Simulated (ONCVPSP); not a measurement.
# An ONCV potential for Ru, from input to tests

Aim: build the potential from the settings below, then test how well it stands in for the atom: other configurations, scattering, ghost states and the plane-wave cutoff that it needs.

Program: ONCVPSP 4.0.1. Reference atom: PBEsol, scalar-relativistic, spherical and spin-unpolarised. All values are calculated.

## Step 1: Settings

The settings as typed:

| Property | Result |
| --- | --- |
| element | ruthenium (Ru, Z = 44) |
| type | optimised norm-conserving Vanderbilt (ONCV) |
| frozen core | [Kr] |
| valence charge | 8 |
| reference configuration | 4d7 5s0.5 (charge +0.5) |
| partial waves | 5s: rc 2.80 bohr, ncon 4, nbas 8, qcut 2.2 1/bohr, 2 projectors, debl 3.9 Ha; p scattering state at 0.05 Ha: rc 2.25 bohr, ncon 4, nbas 7, qcut 3.3 1/bohr, 2 projectors, debl 3.8 Ha; 4d: rc 2.10 bohr, ncon 4, nbas 8, qcut 7.8 1/bohr, 1 projector |
| local potential | polynomial inside 1.60 bohr (lpopt 5, dvloc0 3 Ha) |
| core correction | Teter function, fcfact 5.5, rcfact 1.65 |

An earlier all-electron run gives the scale for the radii.

All-electron outer shells of the reference configuration (PBEsol, scalar-relativistic, ld1.x):

| shell | level (eV) | outermost node (bohr) | outermost maximum (bohr) |
| --- | --- | --- | --- |
| 4p | -49.93 | 0.49 | 0.98 |
| 4d | -8.73 | 0.48 | 1.21 |
| 5s | -7.27 | 1.23 | 2.66 |
| 5p | -3.31 | 1.40 | 3.50 |

## Step 2: The generation run

The input, Ru.dat:

```
# ATOM AND REFERENCE CONFIGURATION
# atsym  z   nc   nv     iexc    psfile
  Ru 44.00    8    2  -116133      upf
#
#   n    l    f
    1    0    2.00
    2    0    2.00
    2    1    6.00
    3    0    2.00
    3    1    6.00
    3    2   10.00
    4    0    2.00
    4    1    6.00
    4    2    7.00
    5    0    0.50
#
# PSEUDOPOTENTIAL AND OPTIMIZATION
# lmax
    2
#
#   l,   rc,      ep,       ncon, nbas, qcut
    0    2.80    0.00    4    8    2.20
    1    2.25    0.05    4    7    3.30
    2    2.10    0.00    4    8    7.80
#
# LOCAL POTENTIAL
# lloc, lpopt,  rc(5),   dvloc0
    4    5    1.60    3.00
#
# VANDERBILT-KLEINMAN-BYLANDER PROJECTORs
# l, nproj, debl
    0    2    3.90
    1    2    3.80
    2    1    2.30
#
# MODEL CORE CHARGE
# icmod, fcfact, rcfact
    3    5.50    1.65
#
# LOG DERIVATIVE ANALYSIS
# epsh1, epsh2, depsh
   -2.00    5.00    0.02
#
# OUTPUT GRID
# rlmax, drl
    6.00    0.01
#
# TEST CONFIGURATIONS
# ncnf
    4
# nvcnf
#   n    l    f
    2
    4    2    7.00
    5    0    1.00
#
    2
    4    2    7.00
    5    0    0.00
#
    2
    4    2    6.00
    5    0    0.00
#
    2
    4    2    7.50
    5    0    0.50
#
```

Started as:

```bash
oncvpsp.x < Ru.dat > Ru.out
```

Output in Ru.out (without the consistency checks and plot data):

```text
ONCVPSP  (Optimized Norm-Conservinng Vanderbilt PSeudopotential)
scalar-relativistic version 4.0.1

#   n    l    f        energy (Ha)
    1    0    2.00    -8.0584025E+02
    2    0    2.00    -1.1597957E+02
    2    1    6.00    -1.0390627E+02
    3    0    2.00    -2.0519811E+01
    3    1    6.00    -1.6553010E+01
    3    2   10.00    -1.0165122E+01
    4    0    2.00    -2.9343422E+00
    4    1    6.00    -1.8349398E+00
    4    2    7.00    -3.2104326E-01
    5    0    0.50    -2.6714834E-01

Reference configufation results
  iterations    26
  all-electron total energy (Ha)   -4.52832803D+03

Begin loop to  construct optimized pseudo wave functions
and semi-local pseudopoentials for all angular momenta

   Wellstate for l =  0  n =  8
     eigenvalue =   3.6329
     asymptotic potential =   4.1329
     half-point radius =  4.3881

Calculating optimized projector #   1

 for l=   0

    Fraction of norm inside rc  0.421454
    Optimizing pswf for qcut=   2.21 a_B^-1,  ecut=   2.43 Ha
    Residual kinetic energy error=  2.74D-03 Ha

    Energy error per electron        Cutoff
         Ha          eV             Ha
         0.01000     0.27211        1.66
         0.00100     0.02721        4.92
         0.00010     0.00272       19.20
         0.00001     0.00027       23.17

Calculating optimized projector #   2

 for l=   0

    Fraction of norm inside rc  0.184959
    Optimizing pswf for qcut=   2.21 a_B^-1,  ecut=   2.43 Ha
    Residual kinetic energy error=  4.85D-01 Ha

    Energy error per electron        Cutoff
         Ha          eV             Ha
         0.01000     0.27211       22.30
         0.00100     0.02721       29.36
         0.00010     0.00272       34.91
         0.00001     0.00027       47.60

   Wellstate for l =  1  n =  5
     eigenvalue =   0.0500
     asymptotic potential =   0.5500
     half-point radius =  3.8156

   Wellstate for l =  1  n =  8
     eigenvalue =   3.8500
     asymptotic potential =   4.3500
     half-point radius =  4.3315

Calculating optimized projector #   1

 for l=   1

    Fraction of norm inside rc  0.189192
    Optimizing pswf for qcut=   3.31 a_B^-1,  ecut=   5.48 Ha
    Residual kinetic energy error=  7.15D-03 Ha

    Energy error per electron        Cutoff
         Ha          eV             Ha
         0.01000     0.27211        2.91
         0.00100     0.02721       24.67
         0.00010     0.00272       30.44
         0.00001     0.00027       44.30

Calculating optimized projector #   2

 for l=   1

    Fraction of norm inside rc  0.098019
    Optimizing pswf for qcut=   3.31 a_B^-1,  ecut=   5.48 Ha
    Residual kinetic energy error=  1.81D-01 Ha

    Energy error per electron        Cutoff
         Ha          eV             Ha
         0.01000     0.27211       36.09
         0.00100     0.02721       42.47
         0.00010     0.00272       57.83
         0.00001     0.00027       89.83

Calculating optimized projector #   1

 for l=   2

    Fraction of norm inside rc  0.765810
    Optimizing pswf for qcut=   7.80 a_B^-1,  ecut=  30.44 Ha
    Residual kinetic energy error=  1.19D-07 Ha

    Energy error per electron        Cutoff
         Ha          eV             Ha
         0.01000     0.27211       15.74
         0.00100     0.02721       19.99
         0.00010     0.00272       23.46
         0.00001     0.00027       26.07

Construct Vanderbilt / Kleinmman-Bylander projectors

B matrix Hermiticity error, ll=   0
   1   2    1.0798E-04

  Orthonormal projector coefficients  6.4873E+00  1.3094E+00

B matrix Hermiticity error, ll=   1
   1   2    1.7109E-04

  Orthonormal projector coefficients  1.0638E+01  1.7413E+00

Model core correction analysis
  based on d2Exc/dn_idn_j

d2excae - all-electron derivatives

   -1.842624D-02   -1.110650D-02
   -1.110196D-02   -3.551359D-02

d2excps - pseudofunction derivatives with no core correction

   -3.101426D-02   -1.275600D-02
   -1.274993D-02   -3.630314D-02

rms 2nd derivative error    6.413236E-03

rmatch, rhocmatch    1.4215    2.2679

Teter function model core charge with specified parameters

d2excps - pseudofunction derivatives with core correction

   -1.634257D-02   -9.000180D-03
   -9.000500D-03   -2.996115D-02

rms 2nd derivative error    3.317529E-03

Pseudoatom total energy  -16.554368

Diagnostic tests using Vanderbilt-Kleinman-Bylander pseudopotentials
  1 or more projectors used as specified by nproj input data

   l    rcore       rmatch      e in        delta e   norm test  slope test

   0   2.8114172   2.8967779  -0.2671483  -0.0000005   1.0000058   1.0000144
   0   2.8114172   2.8967779   3.6328517   0.0000205   1.0000682   1.0000682

   1   2.2532014   2.3216135   0.0500000   0.0000040   1.0000791   1.0000791
   1   2.2532014   2.3216135   3.8500000   0.0000317   1.0006764   1.0006764

   2   2.1097074   2.1737627  -0.3210433  -0.0000010   0.9999987   1.0000051

 Testing for bound ghosts
   n   l    E NL Schr. Eq   E Basis Diag.   E Cutoff

   1   0       -0.267149       -0.266131     33.01

   2   1       -0.121922       -0.089102     43.15

   3   2       -0.321044       -0.320436     58.07

 Testing for highly-localized positive-energy ghosts
       l    <radius>/rc     E Basis Diag.   E Cutoff

       0        0.637710        2.499981     33.01  WARNING - GHOST(+)

       1        0.429640        4.209907     43.15  WARNING - GHOST(+)

Test configuration 0

   n   l     f        eae           eps        diff
   1   0  2.0000 -805.84025372
   2   0  2.0000 -115.97957388
   2   1  6.0000 -103.90627470
   3   0  2.0000  -20.51981131
   3   1  6.0000  -16.55300994
   3   2 10.0000  -10.16512246
   4   0  2.0000   -2.93434220
   4   1  6.0000   -1.83493977
   4   2  7.0000   -0.32104326   -0.32104430   -1.03D-06
   5   0  0.5000   -0.26714834   -0.26714884   -5.00D-07

    Total energies and differences
      AE_ref= -4.52832803D+03  AE_tst= -4.52832803D+03  dif=  0.00D+00
      PS_ref= -1.65543676D+01  PS_tst= -1.65543676D+01  dif=  8.53D-14
      PSP excitation error= -8.53D-14

Test configuration 1

   n   l     f        eae           eps        diff
   1   0  2.0000 -805.71098883
   2   0  2.0000 -115.85218642
   2   1  6.0000 -103.77877074
   3   0  2.0000  -20.39179182
   3   1  6.0000  -16.42499615
   3   2 10.0000  -10.03727010
   4   0  2.0000   -2.80453396
   4   1  6.0000   -1.70443252
   4   2  7.0000   -0.19171719   -0.19117443    5.43D-04
   5   0  1.0000   -0.15687351   -0.15536571    1.51D-03

    Total energies and differences
      AE_ref= -4.52832803D+03  AE_tst= -4.52843367D+03  dif= -1.06D-01
      PS_ref= -1.65543676D+01  PS_tst= -1.66595747D+01  dif= -1.05D-01
      PSP excitation error= -4.41D-04

Test configuration 2

   n   l     f        eae           eps        diff
   1   0  2.0000 -805.98174450
   2   0  2.0000 -116.11875702
   2   1  6.0000 -104.04560019
   3   0  2.0000  -20.65969562
   3   1  6.0000  -16.69288633
   3   2 10.0000  -10.30480825
   4   0  2.0000   -3.07605789
   4   1  6.0000   -1.97731594
   4   2  7.0000   -0.46107789   -0.46359929   -2.52D-03

    Total energies and differences
      AE_ref= -4.52832803D+03  AE_tst= -4.52816542D+03  dif=  1.63D-01
      PS_ref= -1.65543676D+01  PS_tst= -1.63907960D+01  dif=  1.64D-01
      PSP excitation error= -9.66D-04

Test configuration 3

   n   l     f        eae           eps        diff
   1   0  2.0000 -806.45829341
   2   0  2.0000 -116.59952422
   2   1  6.0000 -104.52604996
   3   0  2.0000  -21.13820507
   3   1  6.0000  -17.17139138
   3   2 10.0000  -10.78377648
   4   0  2.0000   -3.54358226
   4   1  6.0000   -2.43864784
   4   2  6.0000   -0.88673808   -0.90131216   -1.46D-02

    Total energies and differences
      AE_ref= -4.52832803D+03  AE_tst= -4.52749715D+03  dif=  8.31D-01
      PS_ref= -1.65543676D+01  PS_tst= -1.57145229D+01  dif=  8.40D-01
      PSP excitation error= -8.96D-03

Test configuration 4

   n   l     f        eae           eps        diff
   1   0  2.0000 -805.65656059
   2   0  2.0000 -115.79448638
   2   1  6.0000 -103.72130933
   3   0  2.0000  -20.33472650
   3   1  6.0000  -16.36792165
   3   2 10.0000   -9.97995033
   4   0  2.0000   -2.75048156
   4   1  6.0000   -1.65258104
   4   2  7.5000   -0.15171383   -0.15016666    1.55D-03
   5   0  0.5000   -0.14014500   -0.13946430    6.81D-04

    Total energies and differences
      AE_ref= -4.52832803D+03  AE_tst= -4.52844518D+03  dif= -1.17D-01
      PS_ref= -1.65543676D+01  PS_tst= -1.66710486D+01  dif= -1.17D-01
      PSP excitation error= -4.77D-04
```

It took 3.5 s on 1 thread, shared host.

Partial waves on a coarse radial grid (AE all-electron, PS pseudo):

```
r (bohr)    4d AE   4d PS
   0.140  -0.2659  0.0070
   0.280  -0.3787  0.0515
   0.420  -0.1463  0.1534
   0.560   0.1768  0.3064
   0.700   0.4532  0.4820
   0.840   0.6453  0.6434
   0.980   0.7570  0.7615
   1.120   0.8065  0.8237
   1.260   0.8130  0.8349
   1.400   0.7923  0.8100
   1.540   0.7555  0.7656
   1.680   0.7102  0.7141
   1.820   0.6610  0.6619
   1.960   0.6111  0.6111
   2.100   0.5622  0.5622
   2.240   0.5155  0.5155
   2.380   0.4714  0.4714
   2.520   0.4303  0.4303
   2.660   0.3921  0.3921
   2.800   0.3568  0.3568
   2.940   0.3244  0.3244
   3.080   0.2946  0.2946
   3.220   0.2673  0.2673
   3.360   0.2424  0.2424
   3.500   0.2196  0.2196
   3.640   0.1989  0.1989
```

Densities times 4π (e/bohr³); a dash where the program caps the true core:

```csv
r (bohr),pseudo valence,true core,model core
0.140,0.02494,–,12.33
0.420,0.9417,–,11.27
0.700,3.328,–,9.39
0.980,4.241,10.57,7.113
1.260,3.094,4.219,4.872
1.540,1.756,1.406,2.992
1.820,0.9559,0.4344,1.627
2.100,0.5353,0.1309,0.7687
2.380,0.3075,0.03931,0.3061
2.660,0.1801,0.01185,0.09733
2.940,0.1072,0.003597,0.02209
3.220,0.06472,0.001099,0.002581
3.500,0.03954,0.0003383,4.889e-06
```

## Step 3: Transferability, from the output's test configurations

Excitation and ionisation energies from 4d7 5s0.5, with the error of the potential.

| valence configuration | charge | ΔE all-electron (eV) | error AE − PS (meV) |
| --- | --- | --- | --- |
| 4d7 5s1 | 0 | -2.875 | -12 |
| 4d7 5s0 | +1 | 4.425 | -26 |
| 4d6 5s0 | +2 | 22.610 | -244 |
| 4d7.5 5s0.5 | 0 | -3.188 | -13 |

## Step 4: Scattering by logarithmic derivatives

Taken from the files of the generation run. The phase is arctan(r·R′/R) of the radial function R, unwrapped, with energies in Ha. A pole is an energy at which the radial function vanishes at the test radius. The pseudo phase is shifted by a multiple of π to meet the all-electron one at the reference energy. Levels narrower than the energy grid can be missing from the poles. The last column is the largest difference on the grid between −0.5 and +0.5 Ha.

| channel | radius (bohr) | reference (Ha) | poles AE | poles PS | window around the reference with phases within 0.05 rad (Ha) | largest difference near zero (rad) |
| --- | --- | --- | --- | --- | --- | --- |
| s | 2.85 | -0.27 | 0.61, 4.37 | 0.57, 2.53, 4.40 | below 1.2 | 0.008 |
| p | 2.28 | 0.05 | -1.75, 2.66 | 2.44, 4.23 | -0.9 to 4.1 | 0.023 |
| d | 2.14 | -0.32 | 0.13, 4.77 | 0.14 | below 1.2 | 0.005 |

Phases (rad) along the scan:

| E (Ha) | p AE | p PS | d AE | d PS |
| --- | --- | --- | --- | --- |
| -1.98 | 0.325 | -1.845 | 1.227 | 1.228 |
| -1.62 | -1.704 | -1.880 | 1.157 | 1.159 |
| -1.26 | -1.849 | -1.931 | 1.025 | 1.028 |
| -0.90 | -1.960 | -2.009 | 0.668 | 0.673 |
| -0.54 | -2.120 | -2.149 | -0.561 | -0.558 |
| -0.18 | -2.443 | -2.452 | -1.351 | -1.351 |
| 0.18 | -3.173 | -3.178 | -1.595 | -1.592 |
| 0.54 | -3.954 | -3.990 | -1.741 | -1.732 |
| 0.90 | -4.310 | -4.349 | -1.889 | -1.868 |
| 1.26 | -4.474 | -4.510 | -2.128 | -2.067 |
| 1.62 | -4.568 | -4.600 | -2.686 | -2.479 |
| 1.98 | -4.630 | -4.659 | -3.665 | -3.346 |
| 2.34 | -4.677 | -4.702 | -4.188 | -4.028 |
| 2.70 | -4.716 | -4.737 | -4.398 | -4.311 |
| 3.06 | -4.753 | -4.769 | -4.507 | -4.448 |
| 3.42 | -4.791 | -4.800 | -4.575 | -4.528 |
| 3.78 | -4.835 | -4.836 | -4.622 | -4.582 |
| 4.14 | -4.895 | -5.037 | -4.660 | -4.622 |
| 4.50 | -4.991 | -8.002 | -4.691 | -4.654 |
| 4.86 | -5.191 | -8.057 | -4.719 | -4.680 |

## Step 5: Plane-wave cutoff and ghosts

From the same output: the cutoffs (Ha) at which the residual kinetic energy of the hardest occupied pseudo-wave falls to 1 and 0.1 mHa per electron are 20 Ha and 23 Ha.

The program's own ghost test: no bound ghost flagged; GHOST(+) flagged for s at 68.0 eV, p at 114.6 eV.

Cutoff (Ha) at which the first wave of each channel reaches a given error (Ha per electron):

```
  error     s     p     d
1.0e-02   1.7   2.9  15.7
3.2e-03   2.5  13.4  18.0
1.0e-03   4.9  24.7  20.0
3.2e-04  12.3  27.9  21.9
1.0e-04  19.2  30.4  23.5
3.2e-05  21.6  37.6  24.9
1.0e-05  23.2  44.3  26.1
```

## Step 6: Results

| quantity | value |
| --- | --- |
| cutoffs for 1 and 0.1 mHa per electron, occupied waves | 20 Ha and 23 Ha |
| bound ghosts | none found |
| GHOST(+) flags | s at 68 eV, p at 115 eV |
| largest test error (AE − PS) | -244 meV, for 4d6 5s0 |
| largest phase difference near zero energy, channels read | 0.023 rad |
| rms error of d²Exc/dn², without and with the model core | 6.41 and 3.32 mHa |

The worst unpolarised test, 4d6 5s0, is off by 244 meV on 22.6 eV; by total energies transferability rates as poor. By its cutoff, 20 Ha for the looser tolerance, it is of middling hardness. At the looser tolerance the 4d wave is the slowest; 5s needs 5 Ha. That counts occupied waves only; other projectors can need more. It is free of bound ghosts as far as tested. Near zero energy the phases of the channels with partial waves agree within 0.023 rad. The program also flags highly localised states, GHOST(+) (s, p). All of this concerns the isolated atom, not yet a solid.
